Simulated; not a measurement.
# The first electron to leave Mt²⁹⁺

Aim: remove one electron from each of the outer sub-shells of Mt²⁹⁺ ([Xe] 4f14 5d10 5f(5/2: 2, 7/2: 0)) in turn, let the ion relax, and find the cheapest removal. The parent's configuration is the lowest that an earlier search found at this level.

The numbers are computed with a radial shooting solver on a logarithmic mesh, Libxc functionals (Dirac Kohn-Sham, BLYP, spin-unpolarised, spherical densities, finite nucleus), except any that are marked as measured or tabulated.

2 further runs of the same task are left out: 2 set aside as unsound or not needed.

### 1 What is computed

| Quantity | Value |
| --- | --- |
| element | meitnerium (Z = 109) |
| charge | +29 |
| electrons | 80 |
| configuration | [Xe] 4f14 5d10 5f(5/2: 2, 7/2: 0) |
| nuclear rms radius | 6.0196 fm |

In the logs a row gives level, spin channel, occupation and eigenvalue; Etot, Ekin, Encl (electron-nucleus), Eh (Hartree) and Exc are energies, all in hartree; err is the last residual, it the number of iterations.

A shell typed twice in an input gives the lower j, then the higher j.

### 2 The parent, Mt²⁹⁺

From an earlier run at this level the parent has E = -43614.024318 hartree and these outer levels (eV):

| level | occupation | energy (eV) |
| --- | --- | --- |
| 4f7/2 | 8 | -1635.4 |
| 5s1/2 | 2 | -1415.6 |
| 5p1/2 | 2 | -1314.9 |
| 5p3/2 | 4 | -1122.1 |
| 5d3/2 | 4 | -970.43 |
| 5d5/2 | 6 | -939.69 |
| 5f5/2 | 2 | -754.25 |
| 5f7/2 | 0 | -746.29 |

### 3 Remove 5f5/2: [Xe] 4f14 5d10 5f(5/2: 1, 7/2: 0)

Settings of this run:

```text
Z 109
configuration [Xe] 4f14 5d10 5f1 5f0
relativity Dirac
functional b88,lyp
spin unpolarised
j_filling energy
nucleus finite rms 6.0196 fm
c 137.035999084
```

What it wrote:

```text
1s1/2   1   2.0000       -6565.16574638
2s1/2   1   2.0000       -1341.06044218
2p1/2   1   2.0000       -1306.05061408
2p3/2   1   4.0000        -964.37500990
3s1/2   1   2.0000        -379.26088302
3p1/2   1   2.0000        -362.22253705
3p3/2   1   4.0000        -280.06228446
3d3/2   1   4.0000        -253.27148340
3d5/2   1   6.0000        -238.74508622
4s1/2   1   2.0000        -128.15835479
4p1/2   1   2.0000        -119.90481226
4p3/2   1   4.0000         -96.54352676
4d3/2   1   4.0000         -83.64532183
4d5/2   1   6.0000         -79.73866725
4f5/2   1   6.0000         -62.87677912
4f7/2   1   8.0000         -61.72757030
5s1/2   1   2.0000         -53.50821773
5p1/2   1   2.0000         -49.80079828
5p3/2   1   4.0000         -42.65418603
5d3/2   1   4.0000         -37.06016068
5d5/2   1   6.0000         -35.91321546
5f5/2   1   1.0000         -29.06619742
5f7/2   1   0.0000         -28.76594614
Etot -43585.63378841576
Ekin 60520.3355716908
Encl -116586.2529477475
Eh 13111.117195078574
Exc -630.8336074376276
err 2.0986309242741487e-08
it 14
```

E − E(parent) = 772.55 eV.

### 4 Remove 5d5/2: [Xe] 4f14 5d(3/2: 4, 5/2: 5) 5f(5/2: 2, 7/2: 0)

Input: that of step 3 with these lines changed.

```diff
@@ -1,3 +1,3 @@
 Z 109
-configuration [Xe] 4f14 5d10 5f1 5f0
+configuration [Xe] 4f14 5d4 5d5 5f2 5f0
 relativity Dirac
```

What it wrote:

```text
1s1/2   1   2.0000       -6565.34190464
2s1/2   1   2.0000       -1341.21431633
2p1/2   1   2.0000       -1306.21513791
2p3/2   1   4.0000        -964.52437989
3s1/2   1   2.0000        -379.32794132
3p1/2   1   2.0000        -362.29597203
3p3/2   1   4.0000        -280.12485723
3d3/2   1   4.0000        -253.34506668
3d5/2   1   6.0000        -238.81382310
4s1/2   1   2.0000        -128.21860197
4p1/2   1   2.0000        -119.96572627
4p3/2   1   4.0000         -96.60352697
4d3/2   1   4.0000         -83.70635830
4d5/2   1   6.0000         -79.79897174
4f5/2   1   6.0000         -62.92955514
4f7/2   1   8.0000         -61.78037491
5s1/2   1   2.0000         -53.55301355
5p1/2   1   2.0000         -49.84520161
5p3/2   1   4.0000         -42.69217552
5d3/2   1   4.0000         -37.09687101
5d5/2   1   5.0000         -35.94835752
5f5/2   1   2.0000         -29.09728022
5f7/2   1   0.0000         -28.79641025
Etot -43578.78473503027
Ekin 60513.58719030276
Encl -116567.43707778653
Eh 13105.678410309753
Exc -630.613257856256
err 2.130693074676597e-08
it 14
```

E − E(parent) = 958.92 eV.

### 5 Remove 5d3/2: [Xe] 4f14 5d(3/2: 3, 5/2: 6) 5f(5/2: 2, 7/2: 0)

Input: that of step 4 with these lines changed.

```diff
@@ -1,3 +1,3 @@
 Z 109
-configuration [Xe] 4f14 5d4 5d5 5f2 5f0
+configuration [Xe] 4f14 5d3 5d6 5f2 5f0
 relativity Dirac
```

What it wrote:

```text
1s1/2   1   2.0000       -6565.41303475
2s1/2   1   2.0000       -1341.27398675
2p1/2   1   2.0000       -1306.27898641
2p3/2   1   4.0000        -964.58307233
3s1/2   1   2.0000        -379.37346871
3p1/2   1   2.0000        -362.34229909
3p3/2   1   4.0000        -280.16956852
3d3/2   1   4.0000        -253.39032463
3d5/2   1   6.0000        -238.85836503
4s1/2   1   2.0000        -128.25763612
4p1/2   1   2.0000        -120.00500055
4p3/2   1   4.0000         -96.64129363
4d3/2   1   4.0000         -83.74425871
4d5/2   1   6.0000         -79.83634431
4f5/2   1   6.0000         -62.96713316
4f7/2   1   8.0000         -61.81774353
5s1/2   1   2.0000         -53.57937241
5p1/2   1   2.0000         -49.87118709
5p3/2   1   4.0000         -42.71355408
5d3/2   1   3.0000         -37.11719372
5d5/2   1   6.0000         -35.96760601
5f5/2   1   2.0000         -29.11497108
5f7/2   1   0.0000         -28.81368566
Etot -43577.6356843679
Ekin 60510.04054839627
Encl -116559.74600388967
Eh 13102.606393308615
Exc -630.5366221831155
err 2.1338369506561265e-08
it 14
```

E − E(parent) = 990.19 eV.

### 6 Remove 5p3/2: [Kr] 4d10 4f14 5s2 5p(1/2: 2, 3/2: 3) 5d10 5f(5/2: 2, 7/2: 0)

Input: that of step 5 with these lines changed.

```diff
@@ -1,3 +1,3 @@
 Z 109
-configuration [Xe] 4f14 5d3 5d6 5f2 5f0
+configuration [Kr] 4d10 4f14 5s2 5p2 5p3 5d10 5f2 5f0
 relativity Dirac
```

What it wrote:

```text
1s1/2   1   2.0000       -6565.52917760
2s1/2   1   2.0000       -1341.30859214
2p1/2   1   2.0000       -1306.33029280
2p3/2   1   4.0000        -964.61454486
3s1/2   1   2.0000        -379.40583942
3p1/2   1   2.0000        -362.37545832
3p3/2   1   4.0000        -280.20327088
3d3/2   1   4.0000        -253.41715661
3d5/2   1   6.0000        -238.88597663
4s1/2   1   2.0000        -128.29551294
4p1/2   1   2.0000        -120.04314759
4p3/2   1   4.0000         -96.67926810
4d3/2   1   4.0000         -83.78083964
4d5/2   1   6.0000         -79.87286120
4f5/2   1   6.0000         -63.00417534
4f7/2   1   8.0000         -61.85485318
5s1/2   1   2.0000         -53.60740295
5p1/2   1   2.0000         -49.89889668
5p3/2   1   3.0000         -42.73637503
5d3/2   1   4.0000         -37.13863309
5d5/2   1   6.0000         -35.98799271
5f5/2   1   2.0000         -29.13410465
5f7/2   1   0.0000         -28.83242350
Etot -43572.03863287677
Ekin 60503.72286684436
Encl -116545.2410947781
Eh 13099.884640629374
Exc -630.4050455724007
err 2.1452584744498385e-08
it 14
```

E − E(parent) = 1142.5 eV.

### 7 Summary of results

| case | final configuration | Δ-SCF (eV) | −ε of the level emptied (eV) |
| --- | --- | --- | --- |
| remove 5f5/2 | [Xe] 4f14 5d10 5f(5/2: 1, 7/2: 0) | 772.55 | 754.25 |
| remove 5d5/2 | [Xe] 4f14 5d(3/2: 4, 5/2: 5) 5f(5/2: 2, 7/2: 0) | 958.92 | 939.69 |
| remove 5d3/2 | [Xe] 4f14 5d(3/2: 3, 5/2: 6) 5f(5/2: 2, 7/2: 0) | 990.19 | 970.43 |
| remove 5p3/2 | [Kr] 4d10 4f14 5s2 5p(1/2: 2, 3/2: 3) 5d10 5f(5/2: 2, 7/2: 0) | 1142.5 | 1122.1 |

Removal from 5f5/2 costs least (772.55 eV), ahead of 5d5/2 (958.92 eV). 5f5/2 is also the highest occupied level of the parent.

Timing: 5 timed runs behind this took 0.18 to 0.21 s of wall time each (median 0.2 s), on one thread (processor not recorded).
